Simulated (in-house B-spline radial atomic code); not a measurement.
# S⁺: excited configurations

Wanted: excitation energies of S⁺ as differences of total energies (ΔSCF).

The numbers are computed with in-house B-spline radial atomic code version 1 (Dirac-Hartree-Fock, average of configuration, Fermi nucleus, basis-set limit), except any that are marked as measured or tabulated.

**1. The system**

* element: sulfur (Z = 16)
* charge: +1
* electrons: 15
* configuration: [Ne] 3s2 3p3
* Hamiltonian: Dirac-Coulomb
* nucleus: Fermi, rms radius 3.261 fm

Outer shells as boxes (Hund's rule):

[Ne] 3s2 3p3
```
[Ne] core
3s [↑↓]
3p [↑ ][↑ ][↑ ]
```

The boxes draw the filling by Hund's rule, which heavy ions in jj coupling don't follow; these runs average over all states of the configuration.

Settings of the run:

```ini
Z = 16
electrons = 15.0
configuration = [Ne] 3s2 3p3
hamiltonian = dirac
method = hf
spin_polarised = False
nucleus = fermi
rms_radius = 3.2611
mass_number = 32
atomic_mass = 31.97207117354
speed_of_light = 137.035999084
```

From the earlier run of the reference: total energy -398.205502 hartree. Levels, eight at most:

```tsv
orbital	occupation	energy (eV)	<r> (bohr)
1s1/2	2	-2524.30	0.09672
2s1/2	2	-258.34	0.4734
2p1/2	2	-194.59	0.4389
2p3/2	4	-193.27	0.4411
3s1/2	2	-34.093	1.652
3p1/2	1	-22.038	1.899
3p3/2	2	-21.937	1.905
```

**2. Configuration [He] 2s2 2p5 3s2 3p3 6p1**

Changes to the settings of step 1:

```diff
@@ -2,3 +2,3 @@
 electrons = 15.0
-configuration = [Ne] 3s2 3p3
+configuration = [He] 2s2 2p5 3s2 3p3 6p1
 hamiltonian = dirac
```

From the run's result record (rounded, not every field):

```text
{
  "status": "converged",
  "iterations": 9,
  "energy [hartree]": {"total": -391.480746789, "kinetic": 393.736643214, "nuclear": -916.281834469, "coulomb": 152.952657058, "exact_exchange": -21.8882125917},
  "breit [hartree]": {"gaunt": 0.09092424, "retardation": -0.00638799, "frequency_dependence": -6.620684e-05},
  "qed [hartree]": {"self_energy": 0.06186451, "uehling": -0.004069114, "wichmann_kroll": 9.693926e-06},
  "recoil [hartree]": 0.005666899,
  "total_with_corrections [hartree]": -391.332804756,
  "orbitals [hartree, bohr; first row names the columns]": [
    ["name", "occ", "eps", "<r>"],
    ["1s1/2", 2.0, -94.557907, 0.096627],
    ["2s1/2", 2.0, -10.662642, 0.46371],
    ["2p1/2", 1.6667, -8.5269002, 0.42195],
    ["2p3/2", 3.3333, -8.4763382, 0.42391],
    ["3s1/2", 2.0, -1.7776875, 1.5033],
    ["3p1/2", 1.0, -1.2920488, 1.6496],
    ["3p3/2", 2.0, -1.2869596, 1.6545],
    ["6p1/2", 0.33333, -0.087959598, 16.69],
    ["6p3/2", 0.66667, -0.08787172, 16.708]
  ],
  "sum_r [bohr^k]": {"-1": 57.26764, "1": 27.90383, "2": 328.4786},
  "energy_minus_base [hartree]": 6.72475512,
  "energy_minus_base_with_corrections [hartree]": 6.72208213
}
```

Run time: 2.1 s. Hardware: 1 thread, shared host.

energy_minus_base is the energy less that of the reference run.

**3. Run with [Ne] 3s1 3p3 7s1**

Changes to the settings of step 2:

```diff
@@ -2,3 +2,3 @@
 electrons = 15.0
-configuration = [He] 2s2 2p5 3s2 3p3 6p1
+configuration = [Ne] 3s1 3p3 7s1
 hamiltonian = dirac
```

Main fields:

```text
{
  "status": "converged",
  "iterations": 10,
  "energy [hartree]": {"total": -397.05073854, "kinetic": 399.295773756, "nuclear": -935.82797495, "coulomb": 163.092563854, "exact_exchange": -23.6111011998},
  "breit [hartree]": {"gaunt": 0.09424536, "retardation": -0.006854577, "frequency_dependence": -7.461957e-05},
  "qed [hartree]": {"self_energy": 0.06131706, "uehling": -0.004033919, "wichmann_kroll": 9.610282e-06},
  "recoil [hartree]": 0.005657037,
  "total_with_corrections [hartree]": -396.900472593,
  "orbitals [hartree, bohr; first row names the columns]": [
    ["name", "occ", "eps", "<r>"],
    ["1s1/2", 2.0, -93.286405, 0.096726],
    ["2s1/2", 2.0, -9.9871329, 0.4739],
    ["2p1/2", 2.0, -7.6582401, 0.43823],
    ["2p3/2", 4.0, -7.6098187, 0.44036],
    ["3s1/2", 1.0, -1.6980193, 1.5858],
    ["3p1/2", 1.0, -1.1696221, 1.7743],
    ["3p3/2", 2.0, -1.165347, 1.7796],
    ["7s1/2", 1.0, -0.068109418, 22.466]
  ],
  "sum_r [bohr^k]": {"-1": 58.48927, "1": 33.16496, "2": 579.3172},
  "energy_minus_base [hartree]": 1.15476337,
  "energy_minus_base_with_corrections [hartree]": 1.15441429
}
```

It took 2.1 s on 1 thread, shared host.

**4. Configuration [Ne] 3s2 3p2 7g1**

Changes to the settings of step 3:

```diff
@@ -2,3 +2,3 @@
 electrons = 15.0
-configuration = [Ne] 3s1 3p3 7s1
+configuration = [Ne] 3s2 3p2 7g1
 hamiltonian = dirac
```

Main fields:

```text
{
  "status": "converged",
  "iterations": 9,
  "energy [hartree]": {"total": -397.462562365, "kinetic": 399.718253604, "nuclear": -936.977170615, "coulomb": 163.813624714, "exact_exchange": -24.0172700684},
  "breit [hartree]": {"gaunt": 0.09422842, "retardation": -0.006814548, "frequency_dependence": -7.325575e-05},
  "qed [hartree]": {"self_energy": 0.06155567, "uehling": -0.004048797, "wichmann_kroll": 9.645665e-06},
  "recoil [hartree]": 0.005673815,
  "total_with_corrections [hartree]": -397.312031415,
  "orbitals [hartree, bohr; first row names the columns]": [
    ["name", "occ", "eps", "<r>"],
    ["1s1/2", 2.0, -93.255451, 0.096717],
    ["2s1/2", 2.0, -9.9662997, 0.47294],
    ["2p1/2", 2.0, -7.6213634, 0.43857],
    ["2p3/2", 4.0, -7.5729567, 0.44072],
    ["3s1/2", 2.0, -1.6248523, 1.592],
    ["3p1/2", 0.66667, -1.2015599, 1.7731],
    ["3p3/2", 1.3333, -1.1974403, 1.7782],
    ["7g7/2", 0.44444, -0.040820273, 31.745],
    ["7g9/2", 0.55556, -0.040820218, 31.745]
  ],
  "sum_r [bohr^k]": {"-1": 58.5611, "1": 42.26101, "2": 1154.05},
  "energy_minus_base [hartree]": 0.742939546,
  "energy_minus_base_with_corrections [hartree]": 0.742855469
}
```

It took 4.6 s on 1 thread, shared host.

**5. Run with [He] 2s2 2p5 3s2 3p3 6d1**

Changes to the settings of step 4:

```diff
@@ -2,3 +2,3 @@
 electrons = 15.0
-configuration = [Ne] 3s2 3p2 7g1
+configuration = [He] 2s2 2p5 3s2 3p3 6d1
 hamiltonian = dirac
```

Main fields:

```text
{
  "status": "converged",
  "iterations": 10,
  "energy [hartree]": {"total": -391.4579275, "kinetic": 393.71371709, "nuclear": -916.060823834, "coulomb": 152.777246122, "exact_exchange": -21.8880668773},
  "breit [hartree]": {"gaunt": 0.09091489, "retardation": -0.006386408, "frequency_dependence": -6.618536e-05},
  "qed [hartree]": {"self_energy": 0.06186435, "uehling": -0.00406911, "wichmann_kroll": 9.693917e-06},
  "recoil [hartree]": 0.005666567,
  "total_with_corrections [hartree]": -391.309993705,
  "orbitals [hartree, bohr; first row names the columns]": [
    ["name", "occ", "eps", "<r>"],
    ["1s1/2", 2.0, -94.571482, 0.096627],
    ["2s1/2", 2.0, -10.674985, 0.4637],
    ["2p1/2", 1.6667, -8.5393366, 0.42195],
    ["2p3/2", 3.3333, -8.4887704, 0.42391],
    ["3s1/2", 2.0, -1.7898609, 1.5038],
    ["3p1/2", 1.0, -1.3043592, 1.6512],
    ["3p3/2", 2.0, -1.2992745, 1.6562],
    ["6d3/2", 0.4, -0.065058924, 21.561],
    ["6d5/2", 0.6, -0.0650519, 21.564]
  ],
  "sum_r [bohr^k]": {"-1": 57.25382, "1": 32.77084, "2": 542.1061},
  "energy_minus_base [hartree]": 6.74757441,
  "energy_minus_base_with_corrections [hartree]": 6.74489318
}
```

Wall time 3.4 s (1 thread, shared host).

Radial density 4πr²n(r) and radial functions P(r) = rR(r):

```tsv
r (bohr)	4πr²n	2p3/2	3p3/2	6d5/2
0.0103	2.651	0.0132	0.0041	0.0000
0.0164	5.497	0.0318	0.0098	0.0000
0.0263	10.25	0.0756	0.0233	0.0000
0.0419	15.79	0.1698	0.0524	0.0001
0.0670	18.42	0.3591	0.1103	0.0005
0.107	14.87	0.6841	0.2078	0.0017
0.171	11.41	1.1186	0.3286	0.0054
0.273	15.29	1.4561	0.3820	0.0147
0.436	14.08	1.3604	0.2041	0.0347
0.697	4.941	0.7790	-0.2778	0.0685
1.11	3.584	0.2152	-0.7653	0.1067
1.78	2.831	0.0168	-0.7585	0.1150
2.84	0.4438	-0.0013	-0.3299	0.0402
4.54	0.02182	-0.0003	-0.0477	-0.1187
7.25	0.007295	0.0000	-0.0013	-0.0854
11.6	0.03615	0.0000	0.0000	0.1901
18.5	0.02352	0.0000	0.0000	-0.1533
29.6	0.03283	0.0000	0.0000	-0.1812
47.2	5.161e-05	0.0000	0.0000	-0.0072
75.5	2.217e-11	0.0000	0.0000	0.0000
```

Clear maxima of the radial density (full grid of the record): 0.067, 0.34, 1.4, 5.7, 12, 23 bohr.

X-ray form factor of the spherical density:

```tsv
sinθ/λ (1/Å)	f (electrons)
0	15.000
0.1	12.930
0.2	10.615
0.3	8.582
0.4	7.283
0.6	5.791
0.8	4.568
1	3.487
1.4	2.125
1.8	1.558
2.5	1.188
4	0.711
6	0.319
```

**6. Configuration [He] 2s2 2p5 3s2 3p3 7d1**

Changes to the settings of step 5:

```diff
@@ -2,3 +2,3 @@
 electrons = 15.0
-configuration = [He] 2s2 2p5 3s2 3p3 6d1
+configuration = [He] 2s2 2p5 3s2 3p3 7d1
 hamiltonian = dirac
```

Main fields:

```text
{
  "status": "converged",
  "iterations": 10,
  "energy [hartree]": {"total": -391.439559925, "kinetic": 393.695386421, "nuclear": -915.76080048, "coulomb": 152.513118419, "exact_exchange": -21.8872642852},
  "breit [hartree]": {"gaunt": 0.0909164, "retardation": -0.006386582, "frequency_dependence": -6.618839e-05},
  "qed [hartree]": {"self_energy": 0.06186471, "uehling": -0.004069131, "wichmann_kroll": 9.693967e-06},
  "recoil [hartree]": 0.005666333,
  "total_with_corrections [hartree]": -391.291624691,
  "orbitals [hartree, bohr; first row names the columns]": [
    ["name", "occ", "eps", "<r>"],
    ["1s1/2", 2.0, -94.590343, 0.096627],
    ["2s1/2", 2.0, -10.694095, 0.4637],
    ["2p1/2", 1.6667, -8.5584097, 0.42194],
    ["2p3/2", 3.3333, -8.507844, 0.4239],
    ["3s1/2", 2.0, -1.8083814, 1.5034],
    ["3p1/2", 1.0, -1.3226909, 1.6505],
    ["3p3/2", 2.0, -1.3176013, 1.6554],
    ["7d3/2", 0.4, -0.046681637, 30.639],
    ["7d5/2", 0.6, -0.046677331, 30.642]
  ],
  "sum_r [bohr^k]": {"-1": 57.23507, "1": 41.84618, "2": 1073.077},
  "energy_minus_base [hartree]": 6.76594199,
  "energy_minus_base_with_corrections [hartree]": 6.76326219
}
```

It took 5.3 s on 1 thread, shared host.

**7. Configuration [Ne] 3s2 3p2 4s1**

Changes to the settings of step 6:

```diff
@@ -2,3 +2,3 @@
 electrons = 15.0
-configuration = [He] 2s2 2p5 3s2 3p3 7d1
+configuration = [Ne] 3s2 3p2 4s1
 hamiltonian = dirac
```

Main fields:

```text
{
  "status": "converged",
  "iterations": 9,
  "energy [hartree]": {"total": -397.758980778, "kinetic": 400.016094988, "nuclear": -940.474382657, "coulomb": 166.737230617, "exact_exchange": -24.0379237253},
  "breit [hartree]": {"gaunt": 0.09425574, "retardation": -0.00681586, "frequency_dependence": -7.315616e-05},
  "qed [hartree]": {"self_energy": 0.06158149, "uehling": -0.00405039, "wichmann_kroll": 9.649454e-06},
  "recoil [hartree]": 0.005678228,
  "total_with_corrections [hartree]": -397.608395083,
  "orbitals [hartree, bohr; first row names the columns]": [
    ["name", "occ", "eps", "<r>"],
    ["1s1/2", 2.0, -93.04172, 0.096717],
    ["2s1/2", 2.0, -9.756813, 0.47294],
    ["2p1/2", 2.0, -7.4101451, 0.43868],
    ["2p3/2", 4.0, -7.3617512, 0.44082],
    ["3s1/2", 2.0, -1.4286224, 1.595],
    ["3p1/2", 0.66667, -1.0028702, 1.7923],
    ["3p3/2", 1.3333, -0.99882481, 1.7977],
    ["4s1/2", 1.0, -0.33772203, 4.588]
  ],
  "sum_r [bohr^k]": {"-1": 58.77967, "1": 15.14969, "2": 38.9282},
  "energy_minus_base [hartree]": 0.446521134,
  "energy_minus_base_with_corrections [hartree]": 0.4464918
}
```

Run time: 0.87 s. Hardware: 1 thread, shared host.

**8. [Ne] 3s1 3p3 5p1**

Changes to the settings of step 7:

```diff
@@ -2,3 +2,3 @@
 electrons = 15.0
-configuration = [Ne] 3s2 3p2 4s1
+configuration = [Ne] 3s1 3p3 5p1
 hamiltonian = dirac
```

Main fields:

```text
{
  "status": "converged",
  "iterations": 9,
  "energy [hartree]": {"total": -397.12165869, "kinetic": 399.366610771, "nuclear": -936.819944758, "coulomb": 163.946147986, "exact_exchange": -23.6144726884},
  "breit [hartree]": {"gaunt": 0.09425375, "retardation": -0.006856627, "frequency_dependence": -7.465349e-05},
  "qed [hartree]": {"self_energy": 0.06131356, "uehling": -0.004033696, "wichmann_kroll": 9.609753e-06},
  "recoil [hartree]": 0.00565786,
  "total_with_corrections [hartree]": -396.971388884,
  "orbitals [hartree, bohr; first row names the columns]": [
    ["name", "occ", "eps", "<r>"],
    ["1s1/2", 2.0, -93.223938, 0.096726],
    ["2s1/2", 2.0, -9.9255132, 0.47393],
    ["2p1/2", 2.0, -7.596779, 0.43824],
    ["2p3/2", 4.0, -7.5483623, 0.44038],
    ["3s1/2", 1.0, -1.6399245, 1.5767],
    ["3p1/2", 1.0, -1.1115811, 1.7734],
    ["3p3/2", 2.0, -1.107317, 1.7787],
    ["5p1/2", 0.33333, -0.13805152, 10.542],
    ["5p3/2", 0.66667, -0.13787496, 10.556]
  ],
  "sum_r [bohr^k]": {"-1": 58.55127, "1": 21.23837, "2": 140.5052},
  "energy_minus_base [hartree]": 1.08384322,
  "energy_minus_base_with_corrections [hartree]": 1.083498
}
```

It took 0.95 s on 1 thread, shared host.

**9. Configuration [Ne] 3s2 3p2 5f1**

Changes to the settings of step 8:

```diff
@@ -2,3 +2,3 @@
 electrons = 15.0
-configuration = [Ne] 3s1 3p3 5p1
+configuration = [Ne] 3s2 3p2 5f1
 hamiltonian = dirac
```

Main fields:

```text
{
  "status": "converged",
  "iterations": 9,
  "energy [hartree]": {"total": -397.502078718, "kinetic": 399.757766273, "nuclear": -937.616023058, "coulomb": 164.37348716, "exact_exchange": -24.017309093},
  "breit [hartree]": {"gaunt": 0.09422815, "retardation": -0.006814506, "frequency_dependence": -7.325539e-05},
  "qed [hartree]": {"self_energy": 0.06155564, "uehling": -0.004048795, "wichmann_kroll": 9.645661e-06},
  "recoil [hartree]": 0.005674504,
  "total_with_corrections [hartree]": -397.351547336,
  "orbitals [hartree, bohr; first row names the columns]": [
    ["name", "occ", "eps", "<r>"],
    ["1s1/2", 2.0, -93.215513, 0.096717],
    ["2s1/2", 2.0, -9.9263221, 0.47294],
    ["2p1/2", 2.0, -7.5813899, 0.43857],
    ["2p3/2", 4.0, -7.532983, 0.44072],
    ["3s1/2", 2.0, -1.5848022, 1.5921],
    ["3p1/2", 0.66667, -1.1615346, 1.7735],
    ["3p3/2", 1.3333, -1.1574162, 1.7786],
    ["5f5/2", 0.42857, -0.080336841, 15.637],
    ["5f7/2", 0.57143, -0.080337021, 15.637]
  ],
  "sum_r [bohr^k]": {"-1": 58.60102, "1": 26.15441, "2": 292.8535},
  "energy_minus_base [hartree]": 0.703423193,
  "energy_minus_base_with_corrections [hartree]": 0.703339547
}
```

Run time: 3 s. Hardware: 1 thread, shared host.

**10. The excitation energies**

| net move | configuration | energy above the reference (eV) | with Breit, QED, recoil (eV) | largest <r> (bohr) |
| --- | --- | --- | --- | --- |
| 3p → 4s | [Ne] 3s2 3p2 4s1 | 12.150 | 12.150 | 4.59 |
| 3p → 5f | [Ne] 3s2 3p2 5f1 | 19.141 | 19.139 | 15.6 |
| 3p → 7g | [Ne] 3s2 3p2 7g1 | 20.216 | 20.214 | 31.7 |
| 3s → 5p | [Ne] 3s1 3p3 5p1 | 29.493 | 29.483 | 10.6 |
| 3s → 7s | [Ne] 3s1 3p3 7s1 | 31.423 | 31.413 | 22.5 |
| 2p → 6p | [He] 2s2 2p5 3s2 3p3 6p1 | 182.99 | 182.92 | 16.7 |
| 2p → 6d | [He] 2s2 2p5 3s2 3p3 6d1 | 183.61 | 183.54 | 21.6 |
| 2p → 7d | [He] 2s2 2p5 3s2 3p3 7d1 | 184.11 | 184.04 | 30.6 |

Quantum defects of the promoted electron, δ = n − ζ/√(−2ε) with ζ = 2 and ε its orbital energy in hartree:

| promotion | δ |
| --- | --- |
| 3p → 4s | 1.566 |
| 3p → 5f | 0.010 |
| 3p → 7g | 0.000 |
| 3s → 5p | 1.192 |
| 3s → 7s | 1.581 |
| 2p → 6p | 1.230 |
| 2p → 6d | 0.455 |
| 2p → 7d | 0.454 |

**Reading.** The lowest of them is 3p → 4s at 12.150 eV and the highest 2p → 7d at 184.11 eV. 5 of them lie more than 2 % above the ionisation threshold that Koopmans' theorem gives (21.937 eV), where such states can decay by emitting an electron. Of those tabulated, the defect is largest for 7s (1.58) and least for 7g (0.00): low angular momentum penetrates the core, high angular momentum stays outside it. Two partly filled shells share a symmetry and can mix in the average, which may lower the energy, for: 3s → 5p; 3s → 7s; 2p → 6p; 2p → 6d; 2p → 7d. These are averages over configurations, without correlation, not spectroscopic levels.
